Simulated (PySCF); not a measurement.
**C₂H₈N₂Si: core binding energies at several levels of theory**

Aim: compute the core binding energies of C₂H₈N₂Si (`C/C=N/[SiH2]N`) at several levels, and see how far they spread and what each costs.

Programs: PySCF 2.14.0, with density-fitted response routines of our own. Each step states its level of theory. These are calculated values for one molecule in the gas phase, unless marked as measured. Atoms count from 0, in the outputs and in this text.

### 1 The starting structure

13 atoms, charge 0, multiplicity 1; geometry from: GFN2-xTB. The atoms were then displaced at random by about 0.01 Å, so the start is not that level's minimum.

Bonds of the start (Å): C0–C1 1.50, C1–N2 1.26, N2–Si3 1.67, Si3–N4 1.74, C0–H5 1.06, C0–H6 1.09, C0–H7 1.12, C1–H8 1.11, Si3–H9 1.46, Si3–H10 1.49, N4–H11 1.03, N4–H12 1.02.

### 2 Optimising the geometry at PBE0-D3(BJ)/def2-SVP

What the job is given:

```
{"job": {"xc": "PBE0", "basis": "def2-SVP", "d3": "d3bj", "grid": 1, "shake": 0.01, "kind": "geom"}, "charge": 0, "multiplicity": 1}
C      2.459000     0.146060    -0.084380
C      1.116640    -0.469240     0.202190
N      0.043480    -0.081370    -0.342930
Si    -1.568380    -0.521760    -0.247050
N     -2.566880     0.838630     0.170790
H      3.116620    -0.567900    -0.500060
H      2.887250     0.548500     0.833730
H      2.331830     0.990380    -0.802980
H      1.165090    -1.289890     0.944920
H     -1.935600    -0.891900    -1.606290
H     -1.963960    -1.548340     0.755760
H     -2.493830     1.194290     1.131770
H     -2.585440     1.635670    -0.465790
```

Started as:

```sh
$ OMP_NUM_THREADS=1 python probes_run.py task.json out
```

This one command runs all jobs of the session in turn.

The log of the run:

```text
step   0  E = -479.46637371  max force = 0.044530
step   1  E = -479.47360071  max force = 0.004083
step   2  E = -479.47395459  max force = 0.004988
step   3  E = -479.47386612  max force = 0.008496
step   4  E = -479.47436013  max force = 0.002420
step   5  E = -479.47440633  max force = 0.001279
step   6  E = -479.47442458  max force = 0.000396
step   7  E = -479.47442549  max force = 0.000274
optimisation converged
```

It took 32 s on 1 thread of Arm Neoverse V2, shared host; peak memory 0.47 GiB.

Relaxation path: (the energy doesn't fall at every step)

```
step  energy from step 0 (eV)  largest force component (eV/Å)
   0                   0.0000                          2.2898
   1                  -0.1967                          0.2100
   2                  -0.2063                          0.2565
   3                  -0.2039                          0.4369
   4                  -0.2173                          0.1244
   5                  -0.2186                          0.0658
   6                  -0.2191                          0.0204
   7                  -0.2191                          0.0141
```

Distances of close pairs at the start and the end, largest changes first:

```
   bond  before (Å)  after (Å)  change (Å)
 N2–Si3       1.674      1.759      +0.085
  C0–H5       1.056      1.103      +0.047
 Si3–H9       1.456      1.490      +0.035
  C0–H7       1.116      1.098      -0.018
 Si3–N4       1.738      1.724      -0.014
Si3–H10       1.489      1.502      +0.013
 N4–H11       1.027      1.014      -0.013
  C0–H6       1.090      1.103      +0.013
```

The next job starts from the end point, and lists it.

```
                         at the end point                 value
  point group (found at 0.08 Å tolerance)                    C1
rotational constants (GHz, main isotopes)  13.670, 1.675, 1.596
                        dipole moment (D)                  1.72
```

### 3 Core-electron binding energies: SCAN, X2C

What the job is given:

```
{"job": {"kind": "xps"}, "charge": 0, "multiplicity": 1}
C      2.502453     0.090375    -0.045361
C      1.093421    -0.372179     0.136313
N      0.107429     0.133773    -0.474636
Si    -1.552158    -0.414453    -0.275216
N     -2.657926     0.823945     0.190343
H      3.130784    -0.739855    -0.409721
H      2.930590     0.406103     0.920555
H      2.541539     0.923025    -0.760009
H      0.975750    -1.212831     0.862896
H     -1.983039    -0.929943    -1.605537
H     -1.610229    -1.485043     0.776615
H     -2.621566     1.183871     1.137922
H     -2.850945     1.575659    -0.463147
```

Method: delta-SCF UKS SCAN, pcX-2 on the ionised atom, pcseg-1 elsewhere, spin-free X2C.

The log of the run:

```text
ground state, core basis on atom 0 (C), 145 functions
  cycle   1  E = -480.45719963  |g| = 6.51e-01
  cycle   2  E = -480.24423898  |g| = 1.12e+00
  cycle   3  E = -480.54168740  |g| = 2.27e-01
  cycle   4  E = -480.55369654  |g| = 6.05e-02
  cycle   5  E = -480.55451477  |g| = 2.23e-02
  cycle   6  E = -480.55462570  |g| = 7.35e-03
  cycle   7  E = -480.55463830  |g| = 1.82e-03
  cycle   8  E = -480.55463814  |g| = 6.75e-04
  cycle   9  E = -480.55463864  |g| = 1.59e-04
  E(ground) = -480.59770742 Eh
hole in C 1s of atom 0
  cycle   1  E = -469.30758394  |g| = 1.50e+00
  cycle   2  E = -466.56832190  |g| = 2.46e+00
  cycle   3  E = -469.49571193  |g| = 8.32e-01
  cycle   4  E = -469.77519834  |g| = 4.49e-01
  cycle   5  E = -469.84459600  |g| = 2.23e-01
  cycle   6  E = -469.86327277  |g| = 8.99e-02
  cycle   7  E = -469.86707704  |g| = 1.30e-02
  cycle   8  E = -469.86717592  |g| = 5.56e-03
  cycle   9  E = -469.86719736  |g| = 2.12e-03
  cycle  10  E = -469.86719982  |g| = 1.19e-03
  cycle  11  E = -469.86720323  |g| = 6.61e-04
  cycle  12  E = -469.86720470  |g| = 4.23e-04
  E(ion) = -469.90893207 Eh   <S^2> = 0.7679   hole on atom = 1.000   binding energy = 290.856 eV
ground state, core basis on atom 1 (C), 145 functions
  cycle   1  E = -480.55819752  |g| = 5.84e-02
  cycle   2  E = -480.55815055  |g| = 2.36e-02
  cycle   3  E = -480.55813066  |g| = 2.58e-02
  cycle   4  E = -480.55826492  |g| = 9.29e-03
  cycle   5  E = -480.55828481  |g| = 4.84e-04
  E(ground) = -480.60132284 Eh
hole in C 1s of atom 1
  cycle   1  E = -469.25592808  |g| = 1.51e+00
  cycle   2  E = -466.79953192  |g| = 2.37e+00
  cycle   3  E = -469.37502713  |g| = 9.46e-01
  cycle   4  E = -469.74681763  |g| = 4.34e-01
  cycle   5  E = -469.78422783  |g| = 3.25e-01
  cycle   6  E = -469.82944406  |g| = 8.45e-02
  cycle   7  E = -469.83316355  |g| = 2.00e-02
  cycle   8  E = -469.83348453  |g| = 1.56e-02
  cycle   9  E = -469.83375674  |g| = 6.83e-03
  cycle  10  E = -469.83391728  |g| = 4.82e-03
  cycle  11  E = -469.83398695  |g| = 3.23e-03
  cycle  12  E = -469.83399914  |g| = 1.24e-03
  cycle  13  E = -469.83399985  |g| = 5.42e-04
  cycle  14  E = -469.83400133  |g| = 2.07e-04
  E(ion) = -469.87513205 Eh   <S^2> = 0.8632   hole on atom = 1.000   binding energy = 291.875 eV
ground state, core basis on atom 2 (N), 145 functions
  cycle   1  E = -480.57025224  |g| = 7.51e-02
  cycle   2  E = -480.56994140  |g| = 4.49e-02
  cycle   3  E = -480.56956923  |g| = 6.00e-02
  cycle   4  E = -480.57036785  |g| = 7.78e-03
  cycle   5  E = -480.57038343  |g| = 9.18e-04
  cycle   6  E = -480.57038304  |g| = 2.63e-04
  E(ground) = -480.61196579 Eh
hole in N 1s of atom 2
  cycle   1  E = -465.01021153  |g| = 1.86e+00
  cycle   2  E = -462.59875701  |g| = 2.46e+00
  cycle   3  E = -465.12749701  |g| = 1.09e+00
  cycle   4  E = -465.69583551  |g| = 3.13e-01
  cycle   5  E = -465.72670952  |g| = 1.35e-01
  cycle   6  E = -465.73385667  |g| = 3.33e-02
  cycle   7  E = -465.73450124  |g| = 8.02e-03
  cycle   8  E = -465.73453662  |g| = 3.90e-03
  cycle   9  E = -465.73454793  |g| = 1.82e-03
  cycle  10  E = -465.73455016  |g| = 9.41e-04
  cycle  11  E = -465.73455068  |g| = 3.59e-04
  E(ion) = -465.77516386 Eh   <S^2> = 0.7787   hole on atom = 1.000   binding energy = 403.730 eV
ground state, core basis on atom 3 (Si), 156 functions
  cycle   1  E = -480.65718204  |g| = 2.89e-01
  cycle   2  E = -480.65708597  |g| = 5.47e-02
  cycle   3  E = -480.65619291  |g| = 7.54e-02
  cycle   4  E = -480.65736076  |g| = 2.78e-02
  cycle   5  E = -480.65752971  |g| = 2.67e-03
  cycle   6  E = -480.65753181  |g| = 5.65e-04
  cycle   7  E = -480.65753160  |g| = 1.14e-04
  E(ground) = -480.65891299 Eh
hole in Si 1s of atom 3
  cycle   1  E = -411.73070079  |g| = 4.35e+00
  cycle   2  E = -411.75922859  |g| = 2.18e+00
  cycle   3  E = -412.33441986  |g| = 8.80e-01
  cycle   4  E = -412.71286140  |g| = 3.72e-01
  cycle   5  E = -412.76392413  |g| = 2.07e-01
  cycle   6  E = -412.78191947  |g| = 6.79e-02
  cycle   7  E = -412.78395493  |g| = 2.04e-02
  cycle   8  E = -412.78418312  |g| = 4.30e-03
  cycle   9  E = -412.78418905  |g| = 2.37e-03
  cycle  10  E = -412.78419197  |g| = 6.17e-04
  cycle  11  E = -412.78419259  |g| = 2.20e-04
  E(ion) = -412.79298122 Eh   <S^2> = 0.7522   hole on atom = 1.000   binding energy = 1846.726 eV
hole in Si 2p of atom 3
  cycle   1  E = -476.39284892  |g| = 1.24e+00
  cycle   2  E = -476.20159627  |g| = 1.16e+00
  cycle   3  E = -476.64531354  |g| = 3.53e-01
  cycle   4  E = -476.70829422  |g| = 1.26e-01
  cycle   5  E = -476.71351724  |g| = 7.29e-02
  cycle   6  E = -476.71557099  |g| = 2.99e-02
  cycle   7  E = -476.71603163  |g| = 3.86e-03
  cycle   8  E = -476.71603699  |g| = 2.04e-03
  cycle   9  E = -476.71603902  |g| = 5.24e-04
  cycle  10  E = -476.71603939  |g| = 2.36e-04
  E(ion) = -476.72847305 Eh   <S^2> = 0.7520   hole on atom = 1.003   binding energy = 106.953 eV
  2p3/2 = 106.757 eV   2p1/2 = 107.381 eV
ground state, core basis on atom 4 (N), 145 functions
  cycle   1  E = -480.56986214  |g| = 7.67e-02
  cycle   2  E = -480.56983477  |g| = 2.98e-02
  cycle   3  E = -480.56984093  |g| = 3.08e-02
  cycle   4  E = -480.57003843  |g| = 5.25e-03
  cycle   5  E = -480.57004615  |g| = 9.80e-04
  cycle   6  E = -480.57004611  |g| = 4.57e-04
  E(ground) = -480.61102013 Eh
hole in N 1s of atom 4
  cycle   1  E = -465.00414634  |g| = 1.86e+00
  cycle   2  E = -462.98140382  |g| = 2.38e+00
  cycle   3  E = -465.34229312  |g| = 8.47e-01
  cycle   4  E = -465.57917274  |g| = 4.92e-01
  cycle   5  E = -465.66794256  |g| = 2.64e-01
  cycle   6  E = -465.70006686  |g| = 7.15e-02
  cycle   7  E = -465.70273862  |g| = 1.36e-02
  cycle   8  E = -465.70283827  |g| = 3.93e-03
  cycle   9  E = -465.70284550  |g| = 1.68e-03
  cycle  10  E = -465.70284835  |g| = 5.86e-04
  cycle  11  E = -465.70284748  |g| = 2.35e-04
  E(ion) = -465.74267069 Eh   <S^2> = 0.7643   hole on atom = 1.000   binding energy = 404.588 eV
```

Run time: 34 s. Hardware: 1 thread of Arm Neoverse V2, shared host; peak memory 0.55 GiB.

Binding energies by hole, beside the orbital energy of the ground state; the difference holds orbital relaxation and, for a density functional, its self-interaction error:

```
       hole  stands for                 environment  ΔSCF (eV; 2p as the shell's mean)  −ε (eV)   ⟨S²⟩
  C1s on C0          C0               methyl carbon                             290.86    273.7  0.768
  C1s on C1          C1                  C=N carbon                  291.87 (doubtful)    275.2  0.863
  N1s on N2          N2              imine nitrogen                             403.73    385.2  0.779
Si1s on Si3         Si3  silicon bonded to 2 N, 2 H                            1846.73   1793.4  0.752
Si2p on Si3         Si3  silicon bonded to 2 N, 2 H                             106.96     96.1  0.752
  N1s on N4          N4  nitrogen bonded to Si, 2 H                             404.59    385.4  0.764
```

Doubtful: the ion did not converge, its hole moved, or its ⟨S²⟩ is well above 0.75.

With the spin-orbit splitting: Si3 2p3/2 106.76, 2p1/2 107.38 eV. The table gives each 2p level as the mean over the whole 2p shell (two parts 2p3/2, one part 2p1/2), which differs a little from the single hole in the log.

### 4 Core-electron binding energies: B3LYP, X2C

Same as in step 3 but for these lines:

```diff
@@ -1,2 +1,2 @@
-{"job": {"kind": "xps"}, "charge": 0, "multiplicity": 1}
+{"job": {"kind": "xps", "xc": "B3LYP"}, "charge": 0, "multiplicity": 1}
 C      2.502453     0.090375    -0.045361
```

With the program's defaults for keys left out, this is: delta-SCF UKS B3LYP, pcX-2 on the ionised atom, pcseg-1 elsewhere, spin-free X2C.

The log of the run:

```text
ground state, core basis on atom 0 (C), 145 functions
  cycle   1  E = -480.60612850  |g| = 5.88e-01
  cycle   2  E = -480.46824223  |g| = 9.72e-01
  cycle   3  E = -480.68021906  |g| = 1.56e-01
  cycle   4  E = -480.68543805  |g| = 4.89e-02
  cycle   5  E = -480.68593495  |g| = 1.50e-02
  cycle   6  E = -480.68598476  |g| = 3.25e-03
  cycle   7  E = -480.68598623  |g| = 4.98e-04
  E(ground) = -480.68607254 Eh
hole in C 1s of atom 0
  cycle   1  E = -469.44216993  |g| = 1.51e+00
  cycle   2  E = -468.84540330  |g| = 1.78e+00
  cycle   3  E = -469.90171680  |g| = 4.51e-01
  cycle   4  E = -469.91809858  |g| = 4.07e-01
  cycle   5  E = -469.99241429  |g| = 3.56e-02
  cycle   6  E = -469.99274818  |g| = 2.37e-02
  cycle   7  E = -469.99299097  |g| = 3.20e-03
  cycle   8  E = -469.99299793  |g| = 1.10e-03
  cycle   9  E = -469.99299988  |g| = 4.61e-04
  E(ion) = -469.99311735 Eh   <S^2> = 0.7596   hole on atom = 1.000   binding energy = 290.970 eV
ground state, core basis on atom 1 (C), 145 functions
  cycle   1  E = -480.68928304  |g| = 4.40e-02
  cycle   2  E = -480.68917564  |g| = 2.85e-02
  cycle   3  E = -480.68920578  |g| = 2.60e-02
  cycle   4  E = -480.68934928  |g| = 5.78e-03
  cycle   5  E = -480.68935887  |g| = 4.23e-04
  E(ground) = -480.68950266 Eh
hole in C 1s of atom 1
  cycle   1  E = -469.39115311  |g| = 1.51e+00
  cycle   2  E = -467.11616202  |g| = 2.32e+00
  cycle   3  E = -469.55170039  |g| = 9.06e-01
  cycle   4  E = -469.89495309  |g| = 3.67e-01
  cycle   5  E = -469.93011470  |g| = 2.48e-01
  cycle   6  E = -469.95485877  |g| = 6.23e-02
  cycle   7  E = -469.95660698  |g| = 1.96e-02
  cycle   8  E = -469.95685197  |g| = 4.62e-03
  cycle   9  E = -469.95689053  |g| = 2.63e-03
  cycle  10  E = -469.95690992  |g| = 1.46e-03
  cycle  11  E = -469.95691876  |g| = 8.37e-04
  cycle  12  E = -469.95691979  |g| = 2.34e-04
  E(ion) = -469.95709868 Eh   <S^2> = 0.7855   hole on atom = 1.000   binding energy = 292.044 eV
ground state, core basis on atom 2 (N), 145 functions
  cycle   1  E = -480.69993788  |g| = 5.69e-02
  cycle   2  E = -480.69941273  |g| = 5.64e-02
  cycle   3  E = -480.69984462  |g| = 3.43e-02
  cycle   4  E = -480.70009664  |g| = 1.79e-03
  cycle   5  E = -480.70009962  |g| = 3.39e-04
  E(ground) = -480.70029844 Eh
hole in N 1s of atom 2
  cycle   1  E = -465.14860100  |g| = 1.87e+00
  cycle   2  E = -464.30354479  |g| = 2.21e+00
  cycle   3  E = -465.78906969  |g| = 4.32e-01
  cycle   4  E = -465.83923524  |g| = 2.37e-01
  cycle   5  E = -465.86318821  |g| = 6.52e-02
  cycle   6  E = -465.86487246  |g| = 1.63e-02
  cycle   7  E = -465.86500926  |g| = 3.60e-03
  cycle   8  E = -465.86502103  |g| = 1.45e-03
  cycle   9  E = -465.86502350  |g| = 8.77e-04
  cycle  10  E = -465.86502484  |g| = 3.44e-04
  E(ion) = -465.86526492 Eh   <S^2> = 0.7655   hole on atom = 1.000   binding energy = 403.682 eV
ground state, core basis on atom 3 (Si), 156 functions
  cycle   1  E = -480.76128718  |g| = 1.68e-01
  cycle   2  E = -480.76133957  |g| = 5.12e-02
  cycle   3  E = -480.76131955  |g| = 4.27e-02
  cycle   4  E = -480.76161730  |g| = 1.82e-02
  cycle   5  E = -480.76168818  |g| = 2.51e-03
  cycle   6  E = -480.76168834  |g| = 3.13e-04
  E(ground) = -480.76185498 Eh
hole in Si 1s of atom 3
  cycle   1  E = -411.87109852  |g| = 4.39e+00
  cycle   2  E = -412.12062431  |g| = 2.06e+00
  cycle   3  E = -412.67441333  |g| = 7.16e-01
  cycle   4  E = -412.89836189  |g| = 2.96e-01
  cycle   5  E = -412.93656210  |g| = 1.16e-01
  cycle   6  E = -412.94191672  |g| = 3.69e-02
  cycle   7  E = -412.94252385  |g| = 8.78e-03
  cycle   8  E = -412.94256186  |g| = 2.40e-03
  cycle   9  E = -412.94256429  |g| = 5.67e-04
  cycle  10  E = -412.94256400  |g| = 1.49e-04
  E(ion) = -412.94269285 Eh   <S^2> = 0.7517   hole on atom = 1.000   binding energy = 1845.453 eV
hole in Si 2p of atom 3
  cycle   1  E = -476.50247759  |g| = 1.23e+00
  cycle   2  E = -476.44902650  |g| = 1.05e+00
  cycle   3  E = -476.79127389  |g| = 2.63e-01
  cycle   4  E = -476.82378763  |g| = 9.47e-02
  cycle   5  E = -476.82703016  |g| = 4.52e-02
  cycle   6  E = -476.82781664  |g| = 1.60e-02
  cycle   7  E = -476.82794465  |g| = 1.60e-03
  cycle   8  E = -476.82794551  |g| = 1.02e-03
  cycle   9  E = -476.82794613  |g| = 2.25e-04
  E(ion) = -476.82806621 Eh   <S^2> = 0.7521   hole on atom = 1.002   binding energy = 107.044 eV
  2p3/2 = 106.826 eV   2p1/2 = 107.445 eV
ground state, core basis on atom 4 (N), 145 functions
  cycle   1  E = -480.70022432  |g| = 5.49e-02
  cycle   2  E = -480.70022555  |g| = 2.16e-02
  cycle   3  E = -480.70023895  |g| = 2.12e-02
  cycle   4  E = -480.70032882  |g| = 3.76e-03
  cycle   5  E = -480.70033280  |g| = 1.23e-03
  cycle   6  E = -480.70033370  |g| = 1.54e-04
  E(ground) = -480.70032411 Eh
hole in N 1s of atom 4
  cycle   1  E = -465.14418682  |g| = 1.87e+00
  cycle   2  E = -464.71137410  |g| = 1.95e+00
  cycle   3  E = -465.80394997  |g| = 2.92e-01
  cycle   4  E = -465.82624923  |g| = 1.26e-01
  cycle   5  E = -465.83337566  |g| = 4.20e-02
  cycle   6  E = -465.83400051  |g| = 1.82e-02
  cycle   7  E = -465.83416171  |g| = 2.42e-03
  cycle   8  E = -465.83416417  |g| = 6.41e-04
  cycle   9  E = -465.83416463  |g| = 2.78e-04
  E(ion) = -465.83406156 Eh   <S^2> = 0.7583   hole on atom = 1.000   binding energy = 404.532 eV
```

Wall time 38 s (1 thread of Arm Neoverse V2, shared host); peak memory 0.63 GiB.

The holes in one table. −ε is the ground-state orbital energy:

```
       hole  stands for                 environment  ΔSCF (eV; 2p as the shell's mean)  −ε (eV)   ⟨S²⟩
  C1s on C0          C0               methyl carbon                             290.97    277.1  0.760
  C1s on C1          C1                  C=N carbon                             292.04    278.5  0.785
  N1s on N2          N2              imine nitrogen                             403.68    389.0  0.765
Si1s on Si3         Si3  silicon bonded to 2 N, 2 H                            1845.45   1803.0  0.752
Si2p on Si3         Si3  silicon bonded to 2 N, 2 H                             107.03     98.8  0.752
  N1s on N4          N4  nitrogen bonded to Si, 2 H                             404.53    389.2  0.758
```

With the spin-orbit splitting: Si3 2p3/2 106.83, 2p1/2 107.45 eV. The table gives each 2p level as the mean over the whole 2p shell (two parts 2p3/2, one part 2p1/2), which differs a little from the single hole in the log.

(Continued in part 2 of 4.)
